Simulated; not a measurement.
**Nb2Sn: a trial structure relaxed**

Aim: relax Nb2Sn from this start, CaCl2 type (Pnnm, No. 58), and see where it ends.

Computed with an electronic-structure code (DFT PBE, scalar-relativistic, plane waves, PAW, unless a step's input says otherwise).

### Step 1. The system as given

The structure is orthorhombic, space group Pnnm (No. 58). Conventional cell: a = 5.588 Å, b = 5.758 Å, c = 3.761 Å, α = 90.00°, β = 90.00°, γ = 90.00°. Around Nb (site symmetry m) lie 3 Sn at 2.42 to 2.48 Å. Sn (site symmetry 2/m) has 6 Nb at 2.42 to 2.48 Å as nearest neighbours.

Coordinates:

```cif
data_structure
_symmetry_space_group_name_H-M 'P 1'
_symmetry_Int_Tables_number 1
_cell_length_a 5.5875
_cell_length_b 5.7577
_cell_length_c 3.7609
_cell_angle_alpha 90.000
_cell_angle_beta 90.000
_cell_angle_gamma 90.000
_cell_volume 120.99
loop_
_atom_site_label
_atom_site_type_symbol
_atom_site_fract_x
_atom_site_fract_y
_atom_site_fract_z
_atom_site_occupancy
Nb1 Nb 0.22500 0.82500 0.50000 1
Nb2 Nb 0.72500 0.67500 0.00000 1
Nb3 Nb 0.77500 0.17500 0.50000 1
Nb4 Nb 0.27500 0.32500 0.00000 1
Sn1 Sn 0.50000 0.50000 0.50000 1
Sn2 Sn 0.00000 0.00000 0.00000 1
```

### Step 2. A first look at the start

The input, input.yaml:

```yaml
crystal:
  lattice:
    - [5.5875491925, 0.0, 0.0]
    - [0.0, 5.7576829019, 0.0]
    - [0.0, 0.0, 3.760850418]
  atoms:
    - { symbol: Nb, position: [0.225, 0.825, 0.5] }
    - { symbol: Nb, position: [0.725, 0.675, 0.0] }
    - { symbol: Nb, position: [0.775, 0.175, 0.5] }
    - { symbol: Nb, position: [0.275, 0.325, 0.0] }
    - { symbol: Sn, position: [0.5, 0.5, 0.5] }
    - { symbol: Sn, position: [0.0, 0.0, 0.0] }
basis:
  ecutwfc: 420
kpoints:
  mp_grid: { grid: [4, 4, 6] }
hamiltonian:
  xc: pbe
scf:
  occupations: { method: gaussian, width: 0.1 }
  lower_state_search: "off"
output:
  forces: true
  stress: true
  eigenvalues: true
```

The run is started by

```sh
> dft run input.yaml --threads 1 --pin off --max-ram 2560MiB --backend cpu --events-out ev --progress --plain --runs-dir out
```

Standard output, shortened:

```text
[...]
SCF converged after 7 iterations
Free energy (F): -30246.571942 eV
[...]
E sigma→0 (E₀):  -30246.561563 eV
Entropy (-TS):   -0.020759 eV (-3.460 meV/atom)
Fermi energy:    15.475703 eV
[...]
--- Forces (eV/Å), atoms counted from 1 ---
  atom   1  Nb     0.82357852     0.61690506     0.00000000
  atom   2  Nb     0.82357852    -0.61690506     0.00000000
  atom   3  Nb    -0.82357852    -0.61690506     0.00000000
  atom   4  Nb    -0.82357852     0.61690506     0.00000000
  atom   5  Sn     0.00000000     0.00000000     0.00000000
  atom   6  Sn     0.00000000     0.00000000     0.00000000
[...]
--- Stress (GPa, compression-positive) ---
       35.253923       0.000000       0.000000
        0.000000      36.499873       0.000000
        0.000000       0.000000      40.723060
  P = ⅓ Tr σ = 37.4923 GPa (374.923 kbar)
--- Band table (eV; the first three rows and the last of 36) ---
[...]
```

It took 16 s on 1 thread of Arm Neoverse V1, shared host; peak memory 0.45 GiB.

Read-out: pressure 37.5 GPa, largest force 1.03 eV/Å, gap on this mesh none (metal). With stress or forces this large, a rough relaxation on a coarse mesh goes ahead of the careful one.

### Step 3. Coarse relaxation

input.yaml: that of step 2 with these lines changed.

```diff
@@ -15,3 +15,3 @@
 kpoints:
-  mp_grid: { grid: [4, 4, 6] }
+  mp_grid: { grid: [4, 4, 4] }
 hamiltonian:
@@ -25 +25,6 @@
   eigenvalues: true
+relax:
+  adjacent_minimum: "off"
+  f_tol: 0.04
+  max_steps: 70
+  cell: { stress_tol: 0.4 }
```

The run is started by

```sh
> dft run input.yaml --threads 1 --pin off --max-ram 2560MiB --backend cpu --events-out ev --progress --plain --runs-dir out
```

Standard output:

```text
Warning: RAYON_NUM_THREADS=1 ignored (pool sized by the plan → 1); use --threads N
Engine: dft, aarch64-unknown-linux-gnu
Pseudopotentials: kind: paw
Pseudopotential: Nb, paw, valence charge 13, recommended cutoff 420 eV (normal), Nb.paw
Pseudopotential: Sn, paw, valence charge 14, recommended cutoff 420 eV (normal), Sn.paw
Functional definition: PBE
  parameter kappa = 0.804
  parameter beta = 0.06672455060314922
  exchange = pbe_x(kappa = kappa, mu = beta*pi^2/3)
  correlation = pbe_c(beta = beta)
Crystal: 6 atoms, lattice volume = 120.992 Å³
Basis set: ecut = 420 eV, 2365 PW (Γ), exchange–correlation on 80×80×54 points (8 copies of the dense FFT grid, shifted against one another)
Bands: 48, of which v1, the nominal top of the filled ones, is band 40 counted from 1 (39 counted from 0)
Symmetry: 8 space group operations
Space group: Pnnm (ITA 58), of the structure as read, at distance tolerance 4.9e-5 Å
k-points: 27 of 64
Non-local potential: Nb, projectors of the file, l = 0: 3, l = 1: 2, l = 2: 2, l = 3: 1
Non-local potential: Sn, projectors of the file, l = 0: 2, l = 1: 2, l = 2: 2, l = 3: 2
PAW form: soft (Blöchl's): semilocal exchange-correlation on the pseudo side does not see the compensation charge
PAW one-centre angular grid: Nb, 590 points (default); XC on 64 Gauss nodes
PAW one-centre angular grid: Sn, 590 points (default); XC on 64 Gauss nodes
Initial density: superposition of atomic densities (neutral atoms: chi_scale 0, normalization atom), corrected by the library's trained network
Initial wavefunctions: pseudopotential atomic-orbital guess
Functional: x = pbe(κ = 0.804, μ = 0.2195149727645171), c = pbe(β = 0.06672455060314922)
SCF iter   1: F=—  HF=-30246.552194 eV  |F-HF|=—  |Δ(HF+E_count)|=         —  Δρ=4.79e-3  dr2=1.62e-2  ethr=1.77e-3  ⟨swp⟩=6.1  Hψ=4624  notcnv=0
preconditioner: auto → Kerker (q_TF=auto, 2.547 Å⁻¹)  [metal: Δε(μ)=0.057 eV  Ē_g=11.888 eV  σ=0.100 eV  W_gap=0.31  n_scr=38 (ndim 8)  ℏωp=23.4 eV  f_vac=0.000  D(μ)=3.90/eV (n_scr^D=30)]
SCF iter   2: F=—  HF=-30246.554134 eV  |F-HF|=—  |Δ(HF+E_count)|=   1.94e-3  Δρ=2.82e-3  dr2=7.27e-3  ethr=2.03e-5  ⟨swp⟩=2.3  Hψ=2201  notcnv=0
SCF iter   3: F=—  HF=-30246.553617 eV  |F-HF|=—  |Δ(HF+E_count)|=   5.17e-4  Δρ=5.81e-4  dr2=7.12e-4  ethr=9.09e-6  ⟨swp⟩=2.0  Hψ=1603  notcnv=0
SCF iter   4: F=—  HF=-30246.553404 eV  |F-HF|=—  |Δ(HF+E_count)|=   2.13e-4  Δρ=2.33e-4  dr2=1.12e-4  ethr=8.90e-7  ⟨swp⟩=2.1  Hψ=1861  notcnv=0
SCF iter   5: F=—  HF=-30246.553379 eV  |F-HF|=—  |Δ(HF+E_count)|=   2.52e-5  Δρ=5.27e-5  dr2=3.26e-6  ethr=1.40e-7  ⟨swp⟩=2.0  Hψ=1572  notcnv=0
SCF iter   6: F=—  HF=-30246.553393 eV  |F-HF|=—  |Δ(HF+E_count)|=   1.32e-5  Δρ=1.30e-5  dr2=2.66e-7  ethr=4.07e-9  ⟨swp⟩=2.4  Hψ=1792  notcnv=0
SCF iter   7: F=-30246.553393 eV  HF=-30246.553393 eV  |F-HF|=7.06e-9  |Δ(HF+E_count)|=   5.30e-9  Δρ=3.33e-6  dr2=2.00e-8  ethr=1.25e-10  ⟨swp⟩=8.6  Hψ=4945  notcnv=0
SCF 1 converged in 7 iterations: F = -30246.553393 eV  dr2 = 2.00e-8
relax step   1: F+E_penalty+E_count = -30246.55339250 eV  Δ(F+E_penalty+E_count) = +0.000e0 eV  max|allowed force component| = 8.711e-1 eV/Å  Δτ_max = 0.0000 Å  P = +37.559 GPa  Ω = 120.992 Å³  (7 SCF iters, dr2 threshold 1.00e-7 eV, accepted)
[... from here on, the SCF cycles and remarks between the steps are left out ...]
relax step   2: F+E_penalty+E_count = -30249.21410982 eV  Δ(F+E_penalty+E_count) = -2.661e0 eV  max|allowed force component| = 7.232e-1 eV/Å  Δτ_max = 0.0447 Å  P = +11.125 GPa  Ω = 138.397 Å³  energy of the carried Pulay correction = -8.406e-3 eV  (7 SCF iters, dr2 threshold 6.00e-7 eV, accepted)
relax step   3: F+E_penalty+E_count = -30250.32504576 eV  Δ(F+E_penalty+E_count) = -1.111e0 eV  max|allowed force component| = 9.297e-1 eV/Å  Δτ_max = 0.1977 Å  P = +2.198 GPa  Ω = 144.898 Å³  energy of the carried Pulay correction = -1.126e-2 eV  (7 SCF iters, dr2 threshold 6.00e-7 eV, accepted)
relax step   4: F+E_penalty+E_count = -30251.32304048 eV  Δ(F+E_penalty+E_count) = -9.980e-1 eV  max|allowed force component| = 9.113e-1 eV/Å  Δτ_max = 0.1959 Å  P = -1.678 GPa  Ω = 146.726 Å³  energy of the carried Pulay correction = -1.204e-2 eV  (7 SCF iters, dr2 threshold 6.00e-7 eV, accepted)
relax step   5: F+E_penalty+E_count = -30252.06736910 eV  Δ(F+E_penalty+E_count) = -7.443e-1 eV  max|allowed force component| = 4.231e-1 eV/Å  Δτ_max = 0.1987 Å  P = -1.251 GPa  Ω = 145.741 Å³  energy of the carried Pulay correction = -1.163e-2 eV  (7 SCF iters, dr2 threshold 6.00e-7 eV, accepted)
relax step   6: F+E_penalty+E_count = -30252.34208814 eV  Δ(F+E_penalty+E_count) = -2.747e-1 eV  max|allowed force component| = 8.042e-1 eV/Å  Δτ_max = 0.1690 Å  P = -0.777 GPa  Ω = 146.049 Å³  energy of the carried Pulay correction = -1.176e-2 eV  (7 SCF iters, dr2 threshold 6.00e-7 eV, accepted)
relax step   7: F+E_penalty+E_count = -30253.06100125 eV  Δ(F+E_penalty+E_count) = -7.189e-1 eV  max|allowed force component| = 1.399e0 eV/Å  Δτ_max = 0.1603 Å  P = -1.584 GPa  Ω = 144.962 Å³  energy of the carried Pulay correction = -1.129e-2 eV  (7 SCF iters, dr2 threshold 6.00e-7 eV, accepted)
relax step   8: F+E_penalty+E_count = -30253.83883849 eV  Δ(F+E_penalty+E_count) = -7.778e-1 eV  max|allowed force component| = 1.888e-1 eV/Å  Δτ_max = 0.0950 Å  P = -3.578 GPa  Ω = 141.547 Å³  energy of the carried Pulay correction = -9.809e-3 eV  (7 SCF iters, dr2 threshold 6.00e-7 eV, accepted)
relax step   9: F+E_penalty+E_count = -30254.17212579 eV  Δ(F+E_penalty+E_count) = -3.333e-1 eV  max|allowed force component| = 8.885e-1 eV/Å  Δτ_max = 0.1131 Å  P = -0.650 GPa  Ω = 136.273 Å³  energy of the carried Pulay correction = -7.441e-3 eV  (7 SCF iters, dr2 threshold 6.00e-7 eV, accepted)
relax step  10: F+E_penalty+E_count = -30254.56781247 eV  Δ(F+E_penalty+E_count) = -3.957e-1 eV  max|allowed force component| = 2.692e-1 eV/Å  Δτ_max = 0.0624 Å  P = +0.471 GPa  Ω = 131.283 Å³  energy of the carried Pulay correction = -5.109e-3 eV  (6 SCF iters, dr2 threshold 6.00e-7 eV, accepted)
relax step  11: F+E_penalty+E_count = -30254.80585817 eV  Δ(F+E_penalty+E_count) = -2.380e-1 eV  max|allowed force component| = 7.034e-2 eV/Å  Δτ_max = 0.0309 Å  P = +0.299 GPa  Ω = 128.612 Å³  energy of the carried Pulay correction = -3.824e-3 eV  (6 SCF iters, dr2 threshold 6.00e-7 eV, accepted)
relax step  12: F+E_penalty+E_count = -30255.06766152 eV  Δ(F+E_penalty+E_count) = -2.618e-1 eV  max|allowed force component| = 1.001e-1 eV/Å  Δτ_max = 0.0211 Å  P = -0.507 GPa  Ω = 126.052 Å³  energy of the carried Pulay correction = -2.566e-3 eV  (6 SCF iters, dr2 threshold 6.00e-7 eV, accepted)
relax step  13: F+E_penalty+E_count = -30255.36718050 eV  Δ(F+E_penalty+E_count) = -2.995e-1 eV  max|allowed force component| = 7.357e-2 eV/Å  Δτ_max = 0.0232 Å  P = -0.427 GPa  Ω = 122.602 Å³  energy of the carried Pulay correction = -8.281e-4 eV  (6 SCF iters, dr2 threshold 6.00e-7 eV, accepted)
relax step  14: F+E_penalty+E_count = -30255.61658507 eV  Δ(F+E_penalty+E_count) = -2.494e-1 eV  max|allowed force component| = 1.083e-1 eV/Å  Δτ_max = 0.0235 Å  P = +0.491 GPa  Ω = 119.051 Å³  energy of the carried Pulay correction = +1.013e-3 eV  (6 SCF iters, dr2 threshold 6.00e-7 eV, accepted)
relax step  15: F+E_penalty+E_count = -30255.57428639 eV  Δ(F+E_penalty+E_count) = +4.230e-2 eV  max|allowed force component| = 2.107e-1 eV/Å  Δτ_max = 0.0076 Å  P = +1.851 GPa  Ω = 115.732 Å³  energy of the carried Pulay correction = +2.783e-3 eV  (6 SCF iters, dr2 threshold 6.00e-7 eV, rejected (line search))
relax step  16: F+E_penalty+E_count = -30255.65806887 eV  Δ(F+E_penalty+E_count) = -4.148e-2 eV  max|allowed force component| = 6.948e-2 eV/Å  Δτ_max = 0.0079 Å  P = -0.119 GPa  Ω = 118.159 Å³  energy of the carried Pulay correction = +1.483e-3 eV  (7 SCF iters, accepted)
relax step  17: F+E_penalty+E_count = -30255.65867414 eV  Δ(F+E_penalty+E_count) = -6.053e-4 eV  max|allowed force component| = 1.670e-2 eV/Å  Δτ_max = 0.0039 Å  P = -0.380 GPa  Ω = 118.499 Å³  energy of the carried Pulay correction = +1.304e-3 eV  (6 SCF iters, dr2 threshold 6.00e-7 eV, accepted)
relax step  18: F+E_penalty+E_count = -30255.65835865 eV  Δ(F+E_penalty+E_count) = +3.155e-4 eV  max|allowed force component| = 1.202e-2 eV/Å  Δτ_max = 0.0022 Å  P = +0.689 GPa  Ω = 117.777 Å³  energy of the carried Pulay correction = +1.686e-3 eV  (6 SCF iters, dr2 threshold 6.00e-7 eV, rejected (line search))
relax step  19: F+E_penalty+E_count = -30255.65919662 eV  Δ(F+E_penalty+E_count) = -5.225e-4 eV  max|allowed force component| = 4.310e-4 eV/Å  Δτ_max = 0.0011 Å  P = -0.004 GPa  Ω = 118.242 Å³  energy of the carried Pulay correction = +1.440e-3 eV  (6 SCF iters, accepted)
relax step  20: F+E_penalty+E_count = -30256.04692993 eV  Δ(F+E_penalty+E_count) = -3.877e-1 eV  max|allowed force component| = 1.570e-1 eV/Å  Δτ_max = 0.0000 Å  P = +3.646 GPa  Ω = 118.242 Å³  stress off target by 1.03e1 GPa  SCF on the basis re-selected at this cell (its energy is not comparable with the rows above)  (6 SCF iters)
relax step  21: F+E_penalty+E_count = -30256.14271462 eV  Δ(F+E_penalty+E_count) = -9.578e-2 eV  max|allowed force component| = 9.435e-2 eV/Å  Δτ_max = 0.0035 Å  P = +2.888 GPa  Ω = 118.566 Å³  energy of the carried Pulay correction = -1.005e-4 eV  (6 SCF iters, dr2 threshold 6.00e-7 eV, accepted)
relax step  22: F+E_penalty+E_count = -30256.23548907 eV  Δ(F+E_penalty+E_count) = -9.277e-2 eV  max|allowed force component| = 1.081e-3 eV/Å  Δτ_max = 0.0040 Å  P = +1.255 GPa  Ω = 119.524 Å³  energy of the carried Pulay correction = -3.931e-4 eV  (6 SCF iters, dr2 threshold 6.00e-7 eV, accepted)
relax step  23: F+E_penalty+E_count = -30256.27450517 eV  Δ(F+E_penalty+E_count) = -3.902e-2 eV  max|allowed force component| = 5.012e-3 eV/Å  Δτ_max = 0.0126 Å  P = -0.572 GPa  Ω = 120.552 Å³  energy of the carried Pulay correction = -7.250e-4 eV  (6 SCF iters, dr2 threshold 6.00e-7 eV, accepted)
relax step  24: F+E_penalty+E_count = -30256.27598458 eV  Δ(F+E_penalty+E_count) = -1.479e-3 eV  max|allowed force component| = 6.684e-4 eV/Å  Δτ_max = 0.0021 Å  P = -0.108 GPa  Ω = 120.188 Å³  energy of the carried Pulay correction = -6.138e-4 eV  (6 SCF iters, dr2 threshold 6.00e-7 eV, accepted)
relax step  25: F+E_penalty+E_count = -30256.27700063 eV  Δ(F+E_penalty+E_count) = -1.016e-3 eV  max|allowed force component| = 9.363e-4 eV/Å  Δτ_max = 0.0000 Å  P = -0.109 GPa  Ω = 120.188 Å³  stress off target by 2.17e-1 GPa  SCF on the basis re-selected at this cell (its energy is not comparable with the rows above)  (6 SCF iters)
basis re-selected at this cell: Δ(F+E_penalty+E_count) = -1.016e-3 eV, ΔP = -0.001 GPa vs the last step (what re-selecting the basis moved, of the pressure what is left beyond the Pulay correction that the steps carried, after the strain that the cell walked since its last selection, with what the two solves' SCF thresholds leave and, on support functions, any second-order correction that the steps lacked; it is no measure of the basis error at this ecutwfc). The dense FFT grid was sized anew with the basis: this SCF ran on 54×36×20 points, the steps before it on 54×36×24, so part of this shift can come from that change (see relax.cell in the input reference). This SCF's stress stands 2.17e-1 GPa from its target on what of the cell is left free (relax.cell.stress_tol is 4.00e-1 GPa) and its largest allowed force component is 9.36e-4 eV/Å (relax.f_tol is 4.00e-2 eV/Å): within both
SCF converged after 6 iterations
Free energy (F): -30256.277001 eV
Harris-Foulkes:  -30256.277001 eV  (|F-HF|=7.28e-12)
Internal energy: -30256.244117 eV  (E = F + TS)
E sigma→0 (E₀):  -30256.260559 eV
Entropy (-TS):   -0.032883 eV (-5.481 meV/atom)
Fermi energy:    15.710667 eV
--- Per-component energies (eV) ---
  E_band       = -410.445941
  E_kinetic    = 1951.803996
  E_local      = -4334.140105  (includes V_loc(G=0)·N_el)
  E_nonlocal   = 417.967415
  E_hartree    = 1872.477559
  E_xc         = -1465.337800
  E_vxc        = -1042.064220  (∫ρ·V_xc dr)
  E_paw        = -20571.758157  (= ΣΔE_a)
  E_vpaw       = -1148.968157  (= ΣTr[D̂ρ^β])
  E_aug_tail   = 0.000026  (compensation charges beyond the density's cutoff)
  E_ewald      = -8127.257051
  E_smearing   = -0.032883  (= −TS)
  E_closure    = -0.000000  (closes the sum)
  Σ components = -30256.277001   (vs F -30256.277001, Δ=0.00e0)
--- Forces (eV/Å), atoms counted from 1 ---
  atom   1  Nb    -0.00093633     0.00006179     0.00000000
  atom   2  Nb    -0.00093633    -0.00006179     0.00000000
  atom   3  Nb     0.00093633    -0.00006179    -0.00000000
  atom   4  Nb     0.00093633     0.00006179    -0.00000000
  atom   5  Sn    -0.00000000    -0.00000000     0.00000000
  atom   6  Sn     0.00000000    -0.00000000    -0.00000000
  max |Σ_I F_I| component: 1.42e-29 eV/Å
--- Stress (GPa, compression-positive) ---
       -0.077731       0.000000      -0.000000
        0.000000      -0.032323      -0.000000
       -0.000000      -0.000000      -0.217426
  P = ⅓ Tr σ = -0.1092 GPa (-1.092 kbar)
--- Band table (eV; the first three rows and the last of 27) ---
  k-point 0: bands = ["-38.8486", "-38.7924", "-38.7761", "-38.7196", "-15.2263", "-15.1981", "-15.1000", "-15.0294", "-14.6945", "-14.6390", "-14.6192", "-14.6047", "-14.5591", "-14.5038", "-14.4719", "-14.4155", "-5.7837", "-5.7824", "-5.3627", "-5.3620", "-5.3594", "-5.3523", "-5.3400", "-5.3393", "-5.3392", "-5.3387", "5.7687", "6.7062", "10.6836", "11.8763", "12.3489", "12.9392", "13.1273", "13.7873", "14.0998", "14.4735", "15.1821", "15.3414", "15.3575", "15.8729", "17.0844", "17.2944", "17.3530", "17.4425", "17.5895", "17.6009", "17.6910", "19.0092"]
[... 3 lines left out ...]
--- Relaxed structure (23 steps of the walk, 21 accepted, 2 SCFs on fresh bases) ---
  F+E_penalty+E_count = -30256.27700063 eV   max|allowed force component| = 9.363e-4 eV/Å   (the final SCF, on the basis selected at the relaxed cell)
  cell:  # Å, volume = 120.1876 Å³
    - [7.992821884702203, 0.0, 0.0]
    - [0.0, 5.133488881654062, 0.0]
    - [0.0, 0.0, 2.9291855345784628]
  atoms:
    - { symbol: Nb, position: [0.32616443788819677, 0.9999978533398131, 0.5] }
    - { symbol: Nb, position: [0.8261644378881966, 0.5000021466601869, 0.0] }
    - { symbol: Nb, position: [0.6738355621118031, 2.1466601869644977e-6, 0.5] }
    - { symbol: Nb, position: [0.17383556211180318, 0.4999978533398131, 0.0] }
    - { symbol: Sn, position: [0.49999999999999994, 0.5, 0.5] }
    - { symbol: Sn, position: [1.4488241521150779e-18, 5.515775907916228e-19, 0.0] }
```

It took 5.5 min on 1 thread of Arm Neoverse V1, shared host; peak memory 0.43 GiB.

The steps of the relaxation:

```csv
step,E - E(step 1) (eV/cell),largest force component (eV/Å),pressure (GPa),volume (Å³)
1,0.0000,0.8711,37.56,120.99
2,-2.6607,0.7232,11.12,138.40
3,-3.7717,0.9297,2.20,144.90
4,-4.7696,0.9113,-1.68,146.73
5,-5.5140,0.4231,-1.25,145.74
6,-5.7887,0.8042,-0.78,146.05
7,-6.5076,1.3991,-1.58,144.96
8,-7.2854,0.1888,-3.58,141.55
9,-7.6187,0.8885,-0.65,136.27
10,-8.0144,0.2692,0.47,131.28
11,-8.2525,0.0703,0.30,128.61
12,-8.5143,0.1001,-0.51,126.05
13,-8.8138,0.0736,-0.43,122.60
14,-9.0632,0.1083,0.49,119.05
15,-9.0209,0.2107,1.85,115.73
16,-9.1047,0.0695,-0.12,118.16
17,-9.1053,0.0167,-0.38,118.50
18,-9.1050,0.0120,0.69,117.78
19,-9.1058,0.0004,0.00,118.24
20,-9.4935,0.1570,3.65,118.24
21,-9.5893,0.0944,2.89,118.57
22,-9.6821,0.0011,1.26,119.52
23,-9.7211,0.0050,-0.57,120.55
24,-9.7226,0.0007,-0.11,120.19
25,-9.7236,0.0009,-0.11,120.19
```

Step 1 is the start. Steps 20, 25 each repeat the geometry before them on a plane-wave basis chosen anew, so the energy can jump there without any move. Steps 15, 18 were tried and not accepted.

|  | before | after | change |
| --- | --- | --- | --- |
| a (Å) | 5.588 | 7.993 | +43.0 % |
| b (Å) | 5.758 | 5.133 | -10.8 % |
| c (Å) | 3.761 | 2.929 | -22.1 % |
| volume (Å³/atom) | 20.17 | 20.03 | -0.7 % |
| shortest distance (Å) | 2.421 | 2.779 | +14.8 % |
| space group (0.01 Å) | Pnnm | Immm | changed |

[end of part 1 of 3]
